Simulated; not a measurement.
# Zr4CS8O: the cost of one run

Computed with an electronic-structure code (DFT PBE+D3(BJ), scalar-relativistic, plane waves, PAW, unless a step's input says otherwise).

4 further runs of the same task are left out: 4 set aside as unsound or not needed. Runs told in other sessions of the task aren't counted.

### 1 The structure to begin with

It takes space group P-3m1 (No. 164, trigonal). The conventional cell has a = 3.649 Å, b = 3.649 Å, c = 32.000 Å, α = 90.00°, β = 90.00°, γ = 120.00°. Zr (site symmetry -3m) has 6 S at 2.56 Å in its first shell of neighbours. S (site symmetry 3m) is surrounded by 3 Zr at 2.56 Å.

Structure file:

```cif
data_structure
_symmetry_space_group_name_H-M 'P-3m1'
_symmetry_Int_Tables_number 164
_cell_length_a 3.6492
_cell_length_b 3.6492
_cell_length_c 32.0000
_cell_angle_alpha 90.000
_cell_angle_beta 90.000
_cell_angle_gamma 120.000
_cell_volume 369.05
loop_
_atom_site_label
_atom_site_type_symbol
_atom_site_symmetry_multiplicity
_atom_site_Wyckoff_symbol
_atom_site_fract_x
_atom_site_fract_y
_atom_site_fract_z
_atom_site_occupancy
Zr1 Zr 1 b 0.00000 0.00000 0.50000 1
S1 S 2 d 0.33333 0.66667 0.54558 1
```

This sheet was relaxed beforehand with the same method; its gap on the mesh is 1.13 eV.

### 2 Plan of the scan

Atoms count from 1 in the order of the input.

CO (O end down) is moved over the surface cell at a fixed height above a rigid substrate; the origin of the map has the adsorbate above S5; the height is held at 3.70 Å.

- position of O13 along the first surface vector, from above S5: 6 values from 0.000 to 0.833, periodic
- position of O13 along the second surface vector, from above S5: 6 values from 0.000 to 0.833, periodic

Nothing else is relaxed. Points are written as (first, second).

The two vectors of the plane (Å): (3.649, 0.000, 0.000); (-1.825, 3.160, 0.000).

### 3 Point (0/6, 0/6) of the map's two axes

A dipole layer in the vacuum cancels the field that periodic copies would set up if the slab's two faces differ.

Contents of input.yaml:

```yaml
crystal:
  lattice:
    - [7.2984887058, 0.0, 0.0]
    - [-3.6492443529, 6.3206766285, 0.0]
    - [0.0, 0.0, 21.7673080065]
  atoms:
    - { symbol: Zr, position: [0.0, 0.0, 0.2507730401] }
    - { symbol: Zr, position: [0.0, 0.5, 0.2507730401] }
    - { symbol: Zr, position: [0.5, 0.0, 0.2507730401] }
    - { symbol: Zr, position: [0.5, 0.5, 0.2507730401] }
    - { symbol: S, position: [0.1666666667, 0.3333333333, 0.3177842664] }
    - { symbol: S, position: [0.1666666667, 0.8333333333, 0.3177842664] }
    - { symbol: S, position: [0.6666666667, 0.3333333333, 0.3177842664] }
    - { symbol: S, position: [0.6666666667, 0.8333333333, 0.3177842664] }
    - { symbol: S, position: [0.3333333333, 0.1666666667, 0.1837618138] }
    - { symbol: S, position: [0.3333333333, 0.6666666667, 0.1837618138] }
    - { symbol: S, position: [0.8333333333, 0.1666666667, 0.1837618138] }
    - { symbol: S, position: [0.8333333333, 0.6666666667, 0.1837618138] }
    - { symbol: O, position: [0.1666666667, 0.3333333333, 0.4877639441] }
    - { symbol: C, position: [0.1666666667, 0.3333333333, 0.5405954656] }
basis:
  ecutwfc: 420
kpoints:
  mp_grid: { grid: [6, 6, 1] }
hamiltonian:
  xc: pbe
  pseudopotentials: { kind: paw, paw: { folder: soft_1 } }
  dispersion: d3bj
scf:
  occupations: { method: gaussian, width: 0.05 }
output:
  forces: true
  eigenvalues: true
efield:
  axis: 3
  dipole_correction: true
  ramp_width: 0.04
```

The run is started by

```bash
> dft run input.yaml --threads 1 --pin off --max-ram 3072MiB --backend cpu --events-out ev --progress --plain --runs-dir out
```

**Question.** How long does this run take on 1 thread of Arm Neoverse V2, shared host, and how much memory does it need?

About 47 s, with a peak of 1.1 GiB.
